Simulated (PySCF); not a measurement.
**C6H13B: a tour of settings**

Which settings matter for C6H13B (`CC[C@@H]1CBCC1`), and how do bad ones show?

The runs use PySCF 2.14.0, with density-fitted response routines of our own; the level of theory stands in each step. All values are computed, except where a source is named. Atoms count from 0, in the outputs and in this text.

## 1. The starting structure

20 atoms, charge 0, multiplicity 1; geometry from: GFN2-xTB.

Bonds of the start (Å): C0–C1 1.52, C1–C2 1.53, C2–C3 1.54, C3–B4 1.57, B4–C5 1.57, C5–C6 1.54, C6–C2 1.53, C0–H7 1.09, C0–H8 1.09, C0–H9 1.09, C1–H10 1.09, C1–H11 1.09, C2–H12 1.10, C3–H13 1.09, C3–H14 1.10, B4–H15 1.17, C5–H16 1.09, C5–H17 1.10, C6–H18 1.09, C6–H19 1.09.

## 2. Shielding tensors: OPBE/pcSseg-0

The job: settings as JSON, then the geometry in Å.

```
{"job": {"kind": "nmr", "xc": "OPBE", "basis": "pcSseg-0", "pop": true, "scf": {"aux": "sto-3g", "max_cycle": 65}, "grid": 0}, "charge": 0, "multiplicity": 1}
C     -2.589616     0.164898     0.130807
C     -1.443965     0.369524    -0.853850
C     -0.148891    -0.301609    -0.400146
C      0.464411     0.304817     0.876497
B      2.006890     0.018661     0.773764
C      2.270640    -0.494433    -0.690012
C      0.967226    -0.200084    -1.448292
H     -2.355114     0.609309     1.094730
H     -2.777693    -0.896394     0.279674
H     -3.501440     0.625003    -0.243927
H     -1.266667     1.439974    -0.987707
H     -1.731874    -0.039337    -1.826180
H     -0.352441    -1.362205    -0.213616
H     -0.034415    -0.047787     1.779427
H      0.316452     1.390260     0.857948
H      2.802054     0.156735     1.617569
H      3.143110    -0.091379    -1.204754
H      2.425312    -1.577603    -0.646377
H      0.999294     0.819155    -1.840174
H      0.801580    -0.876826    -2.287507
```

Level: GIAO OPBE/pcSseg-0 NMR shielding, non-relativistic, gas phase.

Command:

```
> OMP_NUM_THREADS=1 python probes_run.py task.json out
```

One launch serves the whole session: the jobs run in the order shown.

The log of the run:

```text
final grid: 15664 points
cycle   1  E = -266.3977208001  dE = -3.616e-01  |g| = 2.446e-01  |ddm| = 4.725e+00
cycle   2  E = -266.4208573257  dE = -2.314e-02  |g| = 1.189e-01  |ddm| = 9.890e-01
cycle   3  E = -266.4234293985  dE = -2.572e-03  |g| = 7.410e-02  |ddm| = 3.476e-01
cycle   4  E = -266.4248993711  dE = -1.470e-03  |g| = 1.032e-02  |ddm| = 1.561e-01
cycle   5  E = -266.4249296163  dE = -3.025e-05  |g| = 3.317e-03  |ddm| = 2.788e-02
cycle   6  E = -266.4249328800  dE = -3.264e-06  |g| = 6.966e-04  |ddm| = 7.138e-03
cycle   7  E = -266.4249330217  dE = -1.417e-07  |g| = 2.154e-04  |ddm| = 2.158e-03
cycle   8  E = -266.4249330358  dE = -1.404e-08  |g| = 3.085e-05  |ddm| = 4.186e-04
cycle   9  E = -266.4249330360  dE = -2.673e-10  |g| = 1.016e-05  |ddm| = 5.824e-05
converged SCF energy = -266.4249330360

GIAO shielding tensors (ppm)
atom      isotropic    diamagn.    paramagn.     s11        s22        s33       span
  0 C      162.672     246.778     -84.106    154.854    157.521    175.643     20.789
  1 C      163.454     251.251     -87.796    155.952    156.759    177.652     21.700
  2 C      173.475     258.806     -85.332    157.524    175.892    187.008     29.485
  3 C      175.009     254.181     -79.171    168.275    170.170    186.583     18.308
  4 B       53.499     186.347    -132.849    -11.619     42.934    129.182    140.801
  5 C      175.626     267.740     -92.114    165.877    176.152    184.847     18.969
  6 C      162.275     250.497     -88.222    142.855    162.366    181.606     38.751
  7 H       37.211      35.152       2.059     33.132     36.631     41.869      8.737
  8 H       37.368      35.481       1.887     34.127     35.422     42.556      8.429
  9 H       37.080      34.073       3.007     33.822     34.223     43.195      9.373
 10 H       37.494      38.882      -1.388     33.827     36.649     42.006      8.179
 11 H       37.350      40.247      -2.897     32.248     37.053     42.751     10.503
 12 H       37.985      41.884      -3.899     34.278     37.650     42.028      7.749
 13 H       37.287      37.795      -0.508     32.692     35.865     43.305     10.613
 14 H       37.875      37.355       0.520     33.634     36.008     43.984     10.350
 15 H       29.598      30.906      -1.308     27.717     28.441     32.635      4.918
 16 H       37.197      38.745      -1.547     32.597     35.108     43.887     11.290
 17 H       37.375      38.803      -1.428     32.768     35.103     44.254     11.486
 18 H       37.524      39.558      -2.034     32.425     37.763     42.385      9.960
 19 H       36.817      40.538      -3.721     31.710     35.884     42.856     11.146
```

Run time: 7 s. Hardware: 1 thread of Arm Neoverse N1, shared host; peak memory 0.3 GiB.

The run ended normally, but its values are not to be used for the molecule: the fitting basis sto-3g is not made for Coulomb and exchange fitting here; grid level 0 is too coarse.

## 3. Spin-spin couplings: KT2/def2-SVP in water

The job, as its differences from that of step 2:

```diff
@@ -1,2 +1,2 @@
-{"job": {"kind": "nmr", "xc": "OPBE", "basis": "pcSseg-0", "pop": true, "scf": {"aux": "sto-3g", "max_cycle": 65}, "grid": 0}, "charge": 0, "multiplicity": 1}
+{"job": {"kind": "j", "xc": "KT2", "basis": "def2-SVP", "solvent": "water"}, "charge": 0, "multiplicity": 1}
 C     -2.589616     0.164898     0.130807
```

Method: KT2/def2-SVP indirect spin-spin coupling, non-relativistic, IEF-PCM water.

The log of the run:

```text
coarse grid: 15664 points
cycle   1  E = -265.6720775127  dE =  4.035e-01  |g| = 6.034e-01  |ddm| = 4.489e+00
cycle   2  E = -265.5539981240  dE =  1.181e-01  |g| = 8.960e-01  |ddm| = 1.969e+00
cycle   3  E = -265.7832181468  dE = -2.292e-01  |g| = 6.673e-02  |ddm| = 1.249e+00
cycle   4  E = -265.7841968142  dE = -9.787e-04  |g| = 2.997e-02  |ddm| = 1.267e-01
cycle   5  E = -265.7844165507  dE = -2.197e-04  |g| = 6.501e-03  |ddm| = 3.633e-02
cycle   6  E = -265.7844273961  dE = -1.085e-05  |g| = 9.498e-04  |ddm| = 8.750e-03
cycle   7  E = -265.7844276363  dE = -2.402e-07  |g| = 3.165e-04  |ddm| = 1.452e-03
final grid: 148296 points
cycle   8  E = -265.7776003644  dE = -1.102e-04  |g| = 1.518e-02  |ddm| = 9.284e-02
cycle   9  E = -265.7775204379  dE =  7.993e-05  |g| = 2.269e-02  |ddm| = 4.594e-02
cycle  10  E = -265.7776639356  dE = -1.435e-04  |g| = 1.257e-03  |ddm| = 2.869e-02
cycle  11  E = -265.7776643347  dE = -3.991e-07  |g| = 3.822e-04  |ddm| = 1.914e-03
cycle  12  E = -265.7776643717  dE = -3.698e-08  |g| = 5.194e-05  |ddm| = 4.415e-04
cycle  13  E = -265.7776643724  dE = -7.102e-10  |g| = 1.961e-05  |ddm| = 8.967e-05
converged SCF energy = -265.7776643724

Indirect spin-spin couplings (Hz)
  i      j    bonds     total        FC       PSO       DSO        SD
  0 C    1 C    1     67.908    67.909    -0.184     0.184         -
  0 C    2 C    2     -3.240    -3.114    -0.154     0.028         -
  0 C    3 C    3      0.469     0.490    -0.037     0.017         -
  0 C    4 B    4     -0.394    -0.382     0.047    -0.058    -0.002
  0 C    5 C    4      1.171     1.199     0.023    -0.051         -
  0 C    6 C    3      7.894     7.938     0.011    -0.055         -
  0 C    7 H    1    163.293   161.758     0.839     0.696         -
  0 C    8 H    1    163.026   161.485     0.861     0.679         -
  0 C    9 H    1    167.258   165.717     0.903     0.639         -
  0 C   10 H    2     -5.959    -5.957     0.166    -0.169         -
  0 C   11 H    2     -6.449    -6.429     0.158    -0.179         -
  0 C   12 H    3      2.967     2.893    -0.010     0.085         -
  0 C   16 H    5      0.417     0.482     0.175    -0.240         -
  0 C   18 H    4     -0.415    -0.364     0.158    -0.210         -
  0 C   19 H    4     -0.605    -0.547     0.147    -0.205         -
  1 C    2 C    1     69.915    70.171    -0.511     0.255         -
  1 C    3 C    2     -3.084    -2.945    -0.163     0.024         -
  1 C    4 B    3      6.201     6.168     0.078    -0.071     0.026
  1 C    5 C    3      7.027     7.093    -0.010    -0.055         -
  1 C    6 C    2      0.146     0.277    -0.163     0.032         -
  1 C    7 H    2     -6.708    -6.727     0.159    -0.140         -
  1 C    8 H    2     -6.795    -6.814     0.166    -0.148         -
  1 C    9 H    2     -5.692    -5.695     0.177    -0.174         -
  1 C   10 H    1    161.852   160.304     0.587     0.961         -
  1 C   11 H    1    161.562   159.976     0.655     0.931         -
  1 C   12 H    2     -4.846    -4.884     0.053    -0.014         -
  1 C   13 H    3     -0.289    -0.231     0.019    -0.077         -
  1 C   14 H    3      5.964     5.896    -0.124     0.192         -
  1 C   16 H    4      0.316     0.389     0.192    -0.265         -
  1 C   17 H    4     -0.622    -0.552     0.176    -0.245         -
  1 C   18 H    3      4.912     4.825    -0.090     0.177         -
  1 C   19 H    3      0.037     0.044     0.009    -0.016         -
  2 C    3 C    1     63.547    63.622    -0.329     0.254         -
  2 C    4 B    2      1.567     1.687    -0.121     0.044    -0.044
  2 C    5 C    2      3.425     3.546    -0.165     0.044         -
  2 C    6 C    1     67.662    67.898    -0.493     0.258         -
  2 C    7 H    3      1.606     1.583    -0.059     0.083         -
  2 C    8 H    3      2.773     2.720    -0.068     0.121         -
  2 C    9 H    3     11.899    12.047     0.212    -0.360         -
  2 C   10 H    2     -6.473    -6.511     0.015     0.023         -
  2 C   11 H    2     -5.647    -5.667     0.007     0.014         -
  2 C   12 H    1    161.233   159.597     0.418     1.217         -
  2 C   13 H    2     -3.596    -3.632     0.061    -0.025         -
  2 C   14 H    2     -7.582    -7.668     0.048     0.039         -
  2 C   15 H    3      6.608     6.736     0.148    -0.277         -
  2 C   16 H    3     10.385    10.517     0.249    -0.381         -
  2 C   17 H    3     -0.491    -0.490     0.011    -0.012         -
  2 C   18 H    2     -7.156    -7.196     0.017     0.024         -
  2 C   19 H    2     -3.706    -3.686     0.017    -0.037         -
  3 C    4 B    1     81.625    83.207    -2.043     0.226     0.234
  3 C    5 C    2      6.007     6.215    -0.238     0.030         -
  3 C    6 C    2      4.002     4.115    -0.150     0.037         -
  3 C    8 H    4     -0.200    -0.193     0.043    -0.051         -
  3 C    9 H    4     -0.334    -0.252     0.171    -0.253         -
  3 C   10 H    3      3.209     3.153    -0.035     0.092         -
  3 C   11 H    3      8.298     8.460     0.235    -0.397         -
  3 C   12 H    2     -4.188    -4.235     0.052    -0.006         -
  3 C   13 H    1    165.227   163.377     0.947     0.903         -
  3 C   14 H    1    141.770   139.652     1.151     0.967         -
  3 C   15 H    2      7.394     7.854    -0.317    -0.143         -
  3 C   16 H    3      3.968     4.153     0.146    -0.331         -
  3 C   17 H    3     -2.026    -1.905     0.057    -0.179         -
  3 C   18 H    3      0.255     0.260     0.012    -0.016         -
  3 C   19 H    3      9.119     9.301     0.251    -0.433         -
  4 B    5 C    1     79.534    81.114    -2.038     0.215     0.243
  4 B    6 C    2      0.250     0.381    -0.109     0.026    -0.047
  4 B    9 H    5     -0.253    -0.164     0.222    -0.316     0.005
  4 B   10 H    4     -0.460    -0.351     0.092    -0.187    -0.014
  4 B   12 H    3     -0.352    -0.176    -0.063    -0.089    -0.023
  4 B   13 H    2     -1.912    -1.562    -0.181    -0.271     0.102
  4 B   14 H    2     -1.078    -1.196    -0.011    -0.098     0.228
  4 B   15 H    1    195.711   196.547    -2.163     0.718     0.610
  4 B   16 H    2     -1.979    -1.612    -0.152    -0.316     0.101
  4 B   17 H    2     -0.744    -0.867     0.026    -0.138     0.235
  4 B   18 H    3     -0.342    -0.150    -0.038    -0.130    -0.024
  4 B   19 H    3      8.439     8.755     0.252    -0.558    -0.010
  5 C    6 C    1     62.688    62.556    -0.081     0.212         -
  5 C    9 H    5      0.518     0.582     0.175    -0.239         -
  5 C   10 H    4     -0.468    -0.409     0.118    -0.176         -
  5 C   11 H    4     -0.514    -0.448     0.163    -0.228         -
  5 C   12 H    3      0.165     0.146     0.015     0.004         -
  5 C   13 H    3      4.609     4.786     0.150    -0.327         -
  5 C   14 H    3     -2.032    -1.908     0.060    -0.183         -
  5 C   15 H    2      7.414     7.879    -0.300    -0.164         -
  5 C   16 H    1    166.848   165.034     1.005     0.809         -
  5 C   17 H    1    143.374   141.302     1.210     0.862         -
  5 C   18 H    2     -5.384    -5.440     0.151    -0.095         -
  5 C   19 H    2     -5.579    -5.567     0.161    -0.174         -
  6 C    7 H    4     -0.600    -0.530     0.154    -0.224         -
  6 C    8 H    4     -0.472    -0.432     0.136    -0.176         -
  6 C    9 H    4      0.630     0.687     0.194    -0.251         -
  6 C   10 H    3      1.742     1.718    -0.055     0.079         -
  6 C   11 H    3      2.304     2.232    -0.067     0.139         -
  6 C   12 H    2     -6.181    -6.150    -0.029    -0.002         -
  6 C   13 H    3     10.747    10.884     0.276    -0.413         -
  6 C   14 H    3     -0.562    -0.542     0.028    -0.049         -
  6 C   15 H    3      6.462     6.602     0.178    -0.317         -
  6 C   16 H    2     -3.223    -3.255     0.174    -0.141         -
  6 C   17 H    2     -7.487    -7.520     0.116    -0.083         -
  6 C   18 H    1    157.071   155.498     0.585     0.988         -
  6 C   19 H    1    172.303   170.798     0.570     0.934         -
  7 H    8 H    2    -12.720   -12.217     1.979    -2.481         -
  7 H    9 H    2    -13.113   -12.568     2.052    -2.596         -
  7 H   10 H    3      2.382     2.469     0.246    -0.333         -
  7 H   11 H    3     11.198    12.123     1.850    -2.775         -
  7 H   12 H    4     -0.480    -0.363     0.214    -0.332         -
  7 H   13 H    5      0.374    -0.224    -1.459     2.057         -
  7 H   14 H    5      0.236    -0.145    -0.929     1.309         -
  7 H   16 H    6     -0.248     0.001     0.607    -0.855         -
  7 H   17 H    6     -0.181     0.013     0.504    -0.698         -
  7 H   18 H    5     -0.220    -0.016     0.515    -0.719         -
  7 H   19 H    5     -0.214     0.115     0.803    -1.132         -
  8 H    9 H    2    -13.204   -12.642     2.081    -2.643         -
  8 H   10 H    3     10.588    11.509     1.854    -2.774         -
  8 H   11 H    3      1.790     1.925     0.347    -0.481         -
  8 H   14 H    5     -0.306    -0.024     0.635    -0.918         -
  8 H   15 H    6     -0.202    -0.003     0.429    -0.628         -
  8 H   16 H    6     -0.215     0.042     0.640    -0.898         -
  8 H   18 H    5     -0.315    -0.009     0.764    -1.070         -
  9 H   10 H    3      1.570     1.708     0.305    -0.444         -
  9 H   11 H    3      2.458     2.570     0.269    -0.381         -
  9 H   12 H    4     -0.990    -0.564     0.949    -1.375         -
  9 H   13 H    5     -0.277    -0.005     0.652    -0.924         -
  9 H   14 H    5     -0.279    -0.072     0.464    -0.671         -
  9 H   15 H    6     -0.259    -0.008     0.573    -0.824         -
  9 H   17 H    6     -0.259    -0.013     0.630    -0.876         -
  9 H   18 H    5     -0.300    -0.105     0.560    -0.755         -
  9 H   19 H    5     -0.316    -0.085     0.609    -0.840         -
 10 H   11 H    2    -12.776   -12.441     1.587    -1.922         -
 10 H   12 H    3      7.514     8.415     1.712    -2.613         -
 10 H   13 H    4     -0.527    -0.256     0.578    -0.849         -
 10 H   15 H    5     -0.180     0.085     0.485    -0.750         -
 10 H   16 H    5     -0.256    -0.057     0.492    -0.691         -
 10 H   19 H    4     -0.491    -0.236     0.567    -0.822         -
 11 H   12 H    3      1.120     1.146     0.167    -0.194         -
 11 H   13 H    4     -1.124    -0.612     1.083    -1.594         -
 11 H   14 H    4     -0.801    -0.361     0.962    -1.402         -
 11 H   15 H    5      0.366     0.735     0.760    -1.129         -
 11 H   16 H    5     -0.260    -0.002     0.688    -0.947         -
 11 H   17 H    5     -0.230    -0.025     0.536    -0.741         -
 11 H   18 H    4     -0.398    -0.489    -0.200     0.292         -
 12 H   13 H    3      4.252     4.082    -0.215     0.385         -
 12 H   14 H    3      7.710     8.532     1.635    -2.457         -
 12 H   15 H    4     -0.693    -0.275     0.584    -1.002         -
 12 H   16 H    4     -1.310    -0.784     1.153    -1.679         -
 12 H   17 H    4     -0.264    -0.521    -0.585     0.842         -
 12 H   18 H    3      8.731     9.618     1.668    -2.555         -
 12 H   19 H    3      3.902     3.768    -0.132     0.266         -
 13 H   14 H    2    -18.683   -18.549     1.648    -1.781         -
 13 H   15 H    3      0.007     0.233     0.337    -0.563         -
 13 H   16 H    4     -1.430    -0.822     1.157    -1.765         -
 13 H   17 H    4      3.552     3.878     0.608    -0.934         -
 13 H   18 H    4     -1.331    -0.780     1.211    -1.762         -
 13 H   19 H    4      0.751     1.281     1.235    -1.765         -
 14 H   15 H    3     -2.337    -2.057     0.466    -0.746         -
 14 H   16 H    4      3.591     3.929     0.623    -0.961         -
 14 H   17 H    4      2.224     2.803     1.194    -1.774         -
 14 H   18 H    4     -0.343    -0.581    -0.518     0.756         -
 14 H   19 H    4     -1.405    -0.849     1.207    -1.763         -
 15 H   16 H    3      0.030     0.284     0.398    -0.653         -
 15 H   17 H    3     -2.434    -2.130     0.539    -0.843         -
 15 H   18 H    4     -0.744    -0.303     0.628    -1.069         -
 15 H   19 H    4     -0.224     0.345     1.012    -1.581         -
 16 H   17 H    2    -18.913   -18.678     1.865    -2.099         -
 16 H   18 H    3      4.658     4.584    -0.042     0.115         -
 16 H   19 H    3     -0.376    -0.025     0.715    -1.065         -
 17 H   18 H    3      8.715     9.570     1.716    -2.570         -
 17 H   19 H    3      6.903     6.826    -0.051     0.128         -
 18 H   19 H    2    -12.307   -11.973     1.635    -1.970         -
```

Wall time 35 s (1 thread of Arm Neoverse N1, shared host); peak memory 0.64 GiB.

This basis has no tight s functions, so the Fermi-contact terms are rough.

A choice of the couplings up to four bonds, sorted by the number of bonds, with means over like pairs; isotopes 11B, 13C, 1H:

| pair | bonds | J (Hz) | Fermi contact (Hz) | dihedral (°) |
| --- | --- | --- | --- | --- |
| B4–H15 | 1 | 195.7 | 196.5 | – |
| C6–H19 | 1 | 172.3 | 170.8 | – |
| C5–H16 | 1 | 166.8 | 165.0 | – |
| C3–H13 | 1 | 165.2 | 163.4 | – |
| C0–H7 | 1 | 164.5 | 163.0 | – |
| C1–H10 | 1 | 161.9 | 160.3 | – |
| C1–H11 | 1 | 161.6 | 160.0 | – |
| C2–H12 | 1 | 161.2 | 159.6 | – |
| C6–H18 | 1 | 157.1 | 155.5 | – |
| H16–H17 | 2 | -18.9 | -18.7 | – |
| H13–H14 | 2 | -18.7 | -18.5 | – |
| H7–H8 | 2 | -13.0 | -12.5 | – |
| H10–H11 | 2 | -12.8 | -12.4 | – |
| H18–H19 | 2 | -12.3 | -12.0 | – |
| C2–H14 | 2 | -7.6 | -7.7 | – |
| C6–H17 | 2 | -7.5 | -7.5 | – |
| C5–H15 | 2 | 7.4 | 7.9 | – |
| C3–H15 | 2 | 7.4 | 7.9 | – |
| C6–H13 | 3 | 10.7 | 10.9 | -157 |
| C2–H16 | 3 | 10.4 | 10.5 | -158 |
| C3–H19 | 3 | 9.1 | 9.3 | 161 |
| H12–H18 | 3 | 8.7 | 9.6 | 165 |
| H17–H18 | 3 | 8.7 | 9.6 | -158 |
| B4–H19 | 3 | 8.4 | 8.8 | -153 |
| C3–H11 | 3 | 8.3 | 8.5 | 173 |
| C0–C6 | 3 | 7.9 | 7.9 | 175 |
| H12–H14 | 3 | 7.7 | 8.5 | -158 |
| H14–H16 | 4 | 3.6 | 3.9 | – |
| H13–H17 | 4 | 3.6 | 3.9 | – |
| H14–H17 | 4 | 2.2 | 2.8 | – |
| H13–H16 | 4 | -1.4 | -0.8 | – |
| H14–H19 | 4 | -1.4 | -0.8 | – |
| H13–H18 | 4 | -1.3 | -0.8 | – |
| H12–H16 | 4 | -1.3 | -0.8 | – |
| C0–C5 | 4 | 1.2 | 1.2 | – |
| H11–H13 | 4 | -1.1 | -0.6 | – |

The spin-dipole term was solved for some atoms only; pairs without it lack that part.

Quadrupole couplings from the field gradients of the same density:

| atom | isotope | eQq/h (MHz) | η |
| --- | --- | --- | --- |
| B4 | 11B | 4.930 | 0.02 |

(Continued in part 2 of 2.)
